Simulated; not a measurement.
# Li3TaH8: one candidate of a structure search, part 3 of 3

The task: take a trial cell of Li3TaH8 to zero force and stress.

DFT PBE, scalar-relativistic, plane waves, PAW. Earlier steps stand in the parts before.

**5. Relaxation repeated from the relaxed cell**

Input file input.yaml:

```yaml
crystal:
  lattice:
    - [6.2065665125, 0.0, 0.0]
    - [-3.1032832563, 5.3750442701, 0.0]
    - [0.0, 0.0, 2.7336657112]
  atoms:
    - { symbol: Li, position: [0.5, 0.5, 0.0] }
    - { symbol: Li, position: [0.5, 0.0, 0.0] }
    - { symbol: Li, position: [0.0, 0.5, 0.0] }
    - { symbol: Ta, position: [0.0, 0.0, 0.0] }
    - { symbol: H, position: [0.7266785071, 0.8633392535, 0.5] }
    - { symbol: H, position: [0.6666666667, 0.3333333333, 0.5] }
    - { symbol: H, position: [0.1366607465, 0.8633392535, 0.5] }
    - { symbol: H, position: [0.1366607465, 0.2733214929, 0.5] }
    - { symbol: H, position: [0.8633392535, 0.7266785071, 0.5] }
    - { symbol: H, position: [0.8633392535, 0.1366607465, 0.5] }
    - { symbol: H, position: [0.3333333333, 0.6666666667, 0.5] }
    - { symbol: H, position: [0.2733214929, 0.1366607465, 0.5] }
basis:
  ecutwfc: 420
kpoints:
  mp_grid: { grid: [9, 9, 14] }
hamiltonian:
  xc: pbe
scf:
  occupations: { method: gaussian, width: 0.1 }
output:
  forces: true
  stress: true
  eigenvalues: true
relax:
  adjacent_minimum: "off"
  f_tol: 0.01
  max_steps: 80
  cell: { stress_tol: 0.05 }
```

Command:

```
dft run input.yaml --threads 1 --pin off --max-ram 2048MiB --backend cpu --events-out ev --progress --plain --runs-dir out
```

The program printed:

```text
Warning: RAYON_NUM_THREADS=1 ignored (pool sized by the plan → 1); use --threads N
Engine: dft, x86_64-unknown-linux-gnu
Pseudopotentials: kind: paw
Pseudopotential: Li, paw, valence charge 3, recommended cutoff 420 eV (normal), Li.paw
Pseudopotential: Ta, paw, valence charge 13, recommended cutoff 420 eV (normal), Ta.paw
Pseudopotential: H, paw, valence charge 1, recommended cutoff 420 eV (normal), H.paw
Functional definition: PBE
  parameter kappa = 0.804
  parameter beta = 0.06672455060314922
  exchange = pbe_x(kappa = kappa, mu = beta*pi^2/3)
  correlation = pbe_c(beta = beta)
Crystal: 12 atoms, lattice volume = 91.197 Å³
Basis set: ecut = 420 eV, 1791 PW (Γ), exchange–correlation on 90×90×40 points (8 copies of the dense FFT grid, shifted against one another)
Bands: 27, of which v1, the nominal top of the filled ones, is band 15 counted from 1 (14 counted from 0)
Symmetry: 24 space group operations
Space group: P6/mmm (ITA 191), of the structure as read, at distance tolerance 4.5e-5 Å
k-points: 96 of 1134
Non-local potential: Li, projectors of the file, l = 0: 3, l = 1: 2, l = 2: 1
Non-local potential: Ta, projectors of the file, l = 0: 3, l = 1: 2, l = 2: 2, l = 3: 1
Non-local potential: H, projectors of the file, l = 0: 2, l = 1: 1
PAW form: soft (Blöchl's): semilocal exchange-correlation on the pseudo side does not see the compensation charge
PAW one-centre angular grid: Li, 110 points (default); XC on 64 Gauss nodes
PAW one-centre angular grid: Ta, 590 points (default); XC on 64 Gauss nodes
PAW one-centre angular grid: H, 110 points (default); XC on 64 Gauss nodes
Initial density: superposition of atomic densities (neutral atoms: chi_scale 0, normalization atom), corrected by the library's trained network
Initial wavefunctions: pseudopotential atomic-orbital guess
Functional: x = pbe(κ = 0.804, μ = 0.2195149727645171), c = pbe(β = 0.06672455060314922)
SCF iter   1: F=—  HF=-10671.753879 eV  |F-HF|=—  |Δ(HF+E_count)|=         —  Δρ=1.55e-2  dr2=2.08e-1  ethr=1.77e-3  ⟨swp⟩=5.4  Hψ=12479  notcnv=0  defer=78
preconditioner: auto → Kerker (q_TF=auto, 2.267 Å⁻¹)  [metal: Δε(μ)=0.041 eV  Ē_g=9.784 eV  σ=0.100 eV  W_gap=0.22  n_scr=12 (ndim 8)  ℏωp=15.6 eV  f_vac=0.000  D(μ)=1.10/eV (n_scr^D=6)]
SCF iter   2: F=—  HF=-10671.717588 eV  |F-HF|=—  |Δ(HF+E_count)|=   3.63e-2  Δρ=7.73e-3  dr2=4.79e-2  ethr=6.93e-4  ⟨swp⟩=1.0  Hψ=3360  notcnv=0  defer=147
SCF iter   3: F=—  HF=-10671.707971 eV  |F-HF|=—  |Δ(HF+E_count)|=   9.62e-3  Δρ=2.05e-3  dr2=5.20e-3  ethr=1.60e-4  ⟨swp⟩=1.3  Hψ=2228  notcnv=0  defer=147
SCF iter   4: F=—  HF=-10671.707224 eV  |F-HF|=—  |Δ(HF+E_count)|=   7.47e-4  Δρ=5.17e-4  dr2=3.46e-4  ethr=1.73e-5  ⟨swp⟩=1.5  Hψ=2208  notcnv=0  defer=147
SCF iter   5: F=—  HF=-10671.707264 eV  |F-HF|=—  |Δ(HF+E_count)|=   4.00e-5  Δρ=1.00e-4  dr2=1.95e-5  ethr=1.15e-6  ⟨swp⟩=2.1  Hψ=2527  notcnv=0  defer=147
SCF iter   6: F=—  HF=-10671.707274 eV  |F-HF|=—  |Δ(HF+E_count)|=   1.02e-5  Δρ=2.30e-5  dr2=5.90e-7  ethr=6.48e-8  ⟨swp⟩=2.1  Hψ=2667  notcnv=0  defer=147
SCF iter   7: F=-10671.707274 eV  HF=-10671.707274 eV  |F-HF|=1.65e-8  |Δ(HF+E_count)|=   4.54e-8  Δρ=5.99e-6  dr2=5.86e-8  ethr=3.33e-10  ⟨swp⟩=8.5  Hψ=12201  notcnv=0
SCF 1 converged in 7 iterations: F = -10671.707274 eV  dr2 = 5.86e-8
relax step   1: F+E_penalty+E_count = -10671.70727431 eV  Δ(F+E_penalty+E_count) = +0.000e0 eV  max|allowed force component| = 2.296e-3 eV/Å  Δτ_max = 0.0000 Å  P = +0.040 GPa  Ω = 91.197 Å³  (7 SCF iters, dr2 threshold 1.00e-7 eV, accepted)
Crystal: 12 atoms, lattice volume = 91.299 Å³
Initial density: handed on by an earlier stage of this run
Initial wavefunctions: those handed on with the density
iter 1 solved again at ethr=9.28e-9 eV; its pass at ethr=3.10e-3 eV (dr2=2.78e-6 eV) is discarded
SCF iter   1: F=—  HF=-10671.707123 eV  |F-HF|=—  |Δ(HF+E_count)|=         —  Δρ=8.97e-5  dr2=4.77e-6  ethr=9.28e-9  ⟨swp⟩=3.0  Hψ=12292  notcnv=0
preconditioner: auto → Kerker (q_TF=auto, 2.266 Å⁻¹)  [metal: Δε(μ)=0.016 eV  Ē_g=9.825 eV  σ=0.100 eV  W_gap=0.09  n_scr=12 (ndim 8)  ℏωp=15.5 eV  f_vac=0.000  D(μ)=0.85/eV (n_scr^D=6)]
SCF iter   2: F=—  HF=-10671.707129 eV  |F-HF|=—  |Δ(HF+E_count)|=   5.96e-6  Δρ=5.17e-5  dr2=1.64e-6  ethr=9.28e-9  ⟨swp⟩=1.1  Hψ=2660  notcnv=0
SCF iter   3: F=—  HF=-10671.707129 eV  |F-HF|=—  |Δ(HF+E_count)|=   2.25e-7  Δρ=4.81e-6  dr2=2.02e-8  ethr=5.45e-9  ⟨swp⟩=2.6  Hψ=3612  notcnv=0
SCF iter   4: F=-10671.707129 eV  HF=-10671.707129 eV  |F-HF|=1.87e-9  |Δ(HF+E_count)|=   7.14e-9  Δρ=1.56e-6  dr2=5.18e-9  ethr=2.88e-11  ⟨swp⟩=4.7  Hψ=7622  notcnv=0
SCF 2 converged in 4 iterations: F = -10671.707129 eV  dr2 = 5.18e-9
relax step   2: F+E_penalty+E_count = -10671.70712866 eV  Δ(F+E_penalty+E_count) = +1.457e-4 eV  max|allowed force component| = 4.359e-3 eV/Å  Δτ_max = 0.0004 Å  P = -0.027 GPa  Ω = 91.299 Å³  energy of the carried Pulay correction = -1.298e-4 eV  (4 SCF iters, dr2 threshold 8.63e-9 eV, rejected (line search))
Crystal: 12 atoms, lattice volume = 91.254 Å³
iter 1 solved again at ethr=3.61e-9 eV; its pass at ethr=3.10e-3 eV (dr2=1.08e-6 eV) is discarded
SCF iter   1: F=—  HF=-10671.707208 eV  |F-HF|=—  |Δ(HF+E_count)|=         —  Δρ=5.97e-5  dr2=2.22e-6  ethr=3.61e-9  ⟨swp⟩=2.3  Hψ=11549  notcnv=0
preconditioner: auto → Kerker (q_TF=auto, 2.267 Å⁻¹)  [metal: Δε(μ)=0.016 eV  Ē_g=9.830 eV  σ=0.100 eV  W_gap=0.09  n_scr=12 (ndim 8)  ℏωp=15.5 eV  f_vac=0.000  D(μ)=0.85/eV (n_scr^D=6)]
SCF iter   2: F=—  HF=-10671.707214 eV  |F-HF|=—  |Δ(HF+E_count)|=   6.40e-6  Δρ=3.41e-5  dr2=7.37e-7  ethr=3.61e-9  ⟨swp⟩=2.7  Hψ=3942  notcnv=0
SCF iter   3: F=—  HF=-10671.707214 eV  |F-HF|=—  |Δ(HF+E_count)|=   1.31e-7  Δρ=2.87e-6  dr2=4.47e-9  ethr=2.46e-9  ⟨swp⟩=2.5  Hψ=3768  notcnv=0
SCF iter   4: F=—  HF=-10671.707214 eV  |F-HF|=—  |Δ(HF+E_count)|=   2.63e-9  Δρ=5.06e-7  dr2=2.86e-10  ethr=1.49e-11  ⟨swp⟩=2.6  Hψ=3624  notcnv=0
SCF iter   5: F=-10671.707214 eV  HF=-10671.707214 eV  |F-HF|=7.28e-12  |Δ(HF+E_count)|=  1.60e-10  Δρ=1.58e-7  dr2=3.11e-11  ethr=1.00e-12  ⟨swp⟩=4.1  Hψ=6546  notcnv=0
SCF 3 converged in 5 iterations: F = -10671.707214 eV  dr2 = 3.11e-11
relax step   3: F+E_penalty+E_count = -10671.70721379 eV  Δ(F+E_penalty+E_count) = +6.052e-5 eV  max|allowed force component| = 2.178e-4 eV/Å  Δτ_max = 0.0000 Å  P = +0.004 GPa  Ω = 91.254 Å³  energy of the carried Pulay correction = -7.234e-5 eV  (5 SCF iters, accepted)
Initial wavefunctions: pseudopotential atomic-orbital guess (no wavefunctions were taken with the density)
iter 1 solved again at ethr=7.37e-8 eV; its pass at ethr=3.10e-3 eV (dr2=2.21e-5 eV) is discarded
SCF iter   1: F=—  HF=-10671.707265 eV  |F-HF|=—  |Δ(HF+E_count)|=         —  Δρ=2.25e-6  dr2=9.57e-10  ethr=7.37e-8  ⟨swp⟩=2.5  Hψ=18184  notcnv=0
eigensolver tolerance schedule: the retry pair's looser diagonalisation over-reported the residual by 23101.08 of it (diagonalisation noise at 1.22 of the residual, at the tolerance the schedule requests for it); recorded, not acted on — ethr = c·dr2/N_el stays at c = 1.0e-1
SCF iter   2: F=—  HF=-10671.707271 eV  |F-HF|=—  |Δ(HF+E_count)|=   5.70e-6  Δρ=9.69e-7  dr2=1.03e-10  ethr=1.00e-12  ⟨swp⟩=5.0  Hψ=12976  notcnv=0
SCF iter   3: F=-10671.707271 eV  HF=-10671.707271 eV  |F-HF|=2.13e-10  |Δ(HF+E_count)|=  6.44e-10  Δρ=4.82e-7  dr2=2.76e-11  ethr=1.00e-12  ⟨swp⟩=2.0  Hψ=7134  notcnv=0
SCF 4 converged in 3 iterations: F = -10671.707271 eV  dr2 = 2.76e-11
relax step   4: F+E_penalty+E_count = -10671.70727090 eV  Δ(F+E_penalty+E_count) = -5.711e-5 eV  max|allowed force component| = 2.212e-4 eV/Å  Δτ_max = 0.0000 Å  P = +0.004 GPa  Ω = 91.254 Å³  stress off target by 6.65e-3 GPa  SCF on the basis re-selected at this cell (its energy is not comparable with the rows above)  (3 SCF iters)
basis re-selected at this cell: Δ(F+E_penalty+E_count) = -5.711e-5 eV, ΔP = +0.001 GPa vs the last step (what re-selecting the basis moved, of the pressure what is left beyond the Pulay correction that the steps carried, after the strain that the cell walked since its last selection, with what the two solves' SCF thresholds leave and, on support functions, any second-order correction that the steps lacked; it is no measure of the basis error at this ecutwfc). This SCF's stress stands 6.65e-3 GPa from its target on what of the cell is left free (relax.cell.stress_tol is 5.00e-2 GPa) and its largest allowed force component is 2.21e-4 eV/Å (relax.f_tol is 1.00e-2 eV/Å): within both
SCF converged after 3 iterations
Free energy (F): -10671.707271 eV
Harris-Foulkes:  -10671.707271 eV  (|F-HF|=2.13e-10)
Internal energy: -10671.703031 eV  (E = F + TS)
E sigma→0 (E₀):  -10671.705151 eV
Entropy (-TS):   -0.004240 eV (-0.353 meV/atom)
Fermi energy:    5.885537 eV
--- Per-component energies (eV) ---
  E_band       = -530.731207
  E_kinetic    = 539.312442
  E_local      = -1815.755748  (includes V_loc(G=0)·N_el)
  E_nonlocal   = -73.341255
  E_hartree    = 657.703035
  E_xc         = -323.090148
  E_vxc        = -339.512771  (∫ρ·V_xc dr)
  E_paw        = -8464.044011  (= ΣΔE_a)
  E_vpaw       = -156.831381  (= ΣTr[D̂ρ^β])
  E_aug_tail   = -0.008568  (compensation charges beyond the density's cutoff)
  E_ewald      = -1192.478780
  E_smearing   = -0.004240  (= −TS)
  E_closure    = 0.000000  (closes the sum)
  Σ components = -10671.707271   (vs F -10671.707271, Δ=0.00e0)
--- Forces (eV/Å), atoms counted from 1 ---
  atom   1  Li    -0.00000000     0.00000000     0.00000000
  atom   2  Li    -0.00000000     0.00000000     0.00000000
  atom   3  Li    -0.00000000     0.00000000     0.00000000
  atom   4  Ta    -0.00000000     0.00000000     0.00000000
  atom   5  H      0.00019155     0.00011059    -0.00000000
  atom   6  H     -0.00000000    -0.00000000    -0.00000000
  atom   7  H     -0.00019155     0.00011059    -0.00000000
  atom   8  H      0.00000000    -0.00022119    -0.00000000
  atom   9  H     -0.00000000     0.00022119     0.00000000
  atom  10  H      0.00019155    -0.00011059     0.00000000
  atom  11  H      0.00000000     0.00000000     0.00000000
  atom  12  H     -0.00019155    -0.00011059     0.00000000
  max |Σ_I F_I| component: 1.08e-19 eV/Å
--- Stress (GPa, compression-positive) ---
        0.002867      -0.000000       0.000000
       -0.000000       0.002867      -0.000000
        0.000000      -0.000000       0.006655
  P = ⅓ Tr σ = 0.0041 GPa (0.041 kbar)
--- Band table (eV; the first three rows and the last of 96) ---
  k-point 0: bands = ["-62.2465", "-41.0969", "-41.0887", "-41.0887", "-28.9363", "-28.9363", "-28.2284", "-5.6164", "-1.2970", "-1.2970", "0.8372", "0.9222", "0.9712", "0.9712", "4.2645", "8.5345", "8.5345", "9.4750", "9.4750", "9.9949", "11.3268", "11.3268", "11.6589", "13.8270", "13.8270", "14.5301", "15.5726"]
  k-point 1: bands = ["-62.2419", "-41.0958", "-41.0877", "-41.0877", "-28.9272", "-28.9272", "-28.3001", "-5.4743", "-1.3394", "-1.3394", "0.9668", "1.0103", "1.0596", "1.0596", "4.3985", "8.1791", "8.1791", "9.4542", "9.4542", "10.0525", "11.7588", "11.8425", "11.8425", "13.6717", "13.6717", "14.0479", "15.0928"]
  k-point 2: bands = ["-62.2290", "-41.0930", "-41.0850", "-41.0850", "-28.9014", "-28.9014", "-28.4968", "-5.0729", "-1.4674", "-1.4674", "1.2720", "1.3235", "1.3235", "1.3326", "4.7822", "7.6018", "7.6018", "9.3622", "9.3622", "10.2189", "12.0582", "12.3025", "12.8825", "12.8825", "13.2091", "13.2091", "14.7507"]
  k-point 95: bands = ["-62.1527", "-41.0726", "-41.0726", "-41.0690", "-29.5503", "-28.7467", "-28.7467", "-2.6267", "-2.6267", "-1.7867", "2.8740", "2.8740", "4.2163", "5.8350", "5.8350", "6.1189", "6.1189", "7.6773", "7.6773", "9.1149", "9.6115", "10.2146", "10.2146", "11.2410", "11.2410", "13.6064", "14.5888"]
--- Relaxed structure (3 steps of the walk, 2 accepted, 1 SCFs on fresh bases) ---
  F+E_penalty+E_count = -10671.70727090 eV   max|allowed force component| = 2.212e-4 eV/Å   (the final SCF, on the basis selected at the relaxed cell)
  cell:  # Å, volume = 91.2541 Å³
    - [6.208679741830987, 2.8877124759618418e-11, 3.320491739036555e-20]
    - [-3.104339870940502, 5.376874380373005, -1.660245869531662e-20]
    - [1.462501754077423e-20, -4.873582935882168e-35, 2.7335253276441307]
  atoms:
    - { symbol: Li, position: [0.5, 0.5, -3.76158192263132e-37] }
    - { symbol: Li, position: [0.49999999999999994, 1.3132219238489566e-22, -7.52316384526264e-37] }
    - { symbol: Li, position: [5.551115123125783e-17, 0.5, 3.76158192263132e-37] }
    - { symbol: Ta, position: [2.021346039693729e-22, 1.3132185595214234e-22, 0.0] }
    - { symbol: H, position: [0.7266748922183, 0.8633374461091499, 0.4999999999999999] }
    - { symbol: H, position: [0.6666666666666667, 0.3333333333333333, 0.4999999999999999] }
    - { symbol: H, position: [0.13666255389085002, 0.8633374461091501, 0.4999999999999999] }
    - { symbol: H, position: [0.13666255389084997, 0.27332510778169994, 0.4999999999999999] }
    - { symbol: H, position: [0.86333744610915, 0.7266748922183001, 0.4999999999999999] }
    - { symbol: H, position: [0.8633374461091499, 0.13666255389085, 0.4999999999999999] }
    - { symbol: H, position: [0.3333333333333333, 0.6666666666666667, 0.4999999999999999] }
    - { symbol: H, position: [0.2733251077816998, 0.13666255389084994, 0.4999999999999999] }
```

Run time: 21 s. Hardware: 1 thread of AMD EPYC 9R45 (Zen 5), shared host; peak memory 0.55 GiB.

Relaxation path:

```
step  E - E(step 1) (eV/cell)  largest force component (eV/Å)  pressure (GPa)  volume (Å³)
   1                   0.0000                          0.0023            0.04        91.20
   2                   0.0001                          0.0044           -0.03        91.30
   3                   0.0001                          0.0002            0.00        91.25
   4                   0.0000                          0.0002            0.00        91.25
```

Step 1 is the start. Step 4 repeats the geometry before it on a plane-wave basis chosen anew for that cell, so its energy need not be comparable with the rows above. Step 2 was tried and not accepted.

|  | before | after | change |
| --- | --- | --- | --- |
| a (Å) | 6.207 | 6.209 | 0.0 % |
| b (Å) | 6.207 | 6.209 | 0.0 % |
| c (Å) | 2.734 | 2.734 | 0.0 % |
| volume (Å³/atom) | 7.60 | 7.60 | +0.1 % |
| shortest distance (Å) | 1.469 | 1.470 | 0.0 % |
| space group (0.01 Å) | P6/mmm | P6/mmm | same |

The run keeps the 24 symmetry operations of the start, so it could not have lowered the symmetry.

**6. What came out**

What follows sums up all 3 parts. Changes of volume or cell count from the first structure of part 1.

```
                                                              quantity                                                                       value
                                symmetry at the end (tolerance 0.05 Å)                                                space group P6/mmm (No. 191)
                                                     conventional cell  a = 6.209 Å, b = 6.209 Å, c = 2.734 Å, α = 90.00°, β = 90.00°, γ = 120.00°
                                                                volume                                                                7.60 Å³/atom
energy over the elements (uncorrected; H, N, O, F and Cl as molecules)                                                               +0.13 eV/atom
                                                       gap on the mesh                                                                     0.02 eV
```

What this shows: The space group P6/mmm (No. 191) is kept, and the volume per atom shrinks by 6.9 % from the first guess. With a positive formation energy it can't be a ground state. No finished test with a distortion of lower symmetry is shown, so the end may be a saddle point. Spin-orbit coupling is left out, which matters for the bands of Ta.
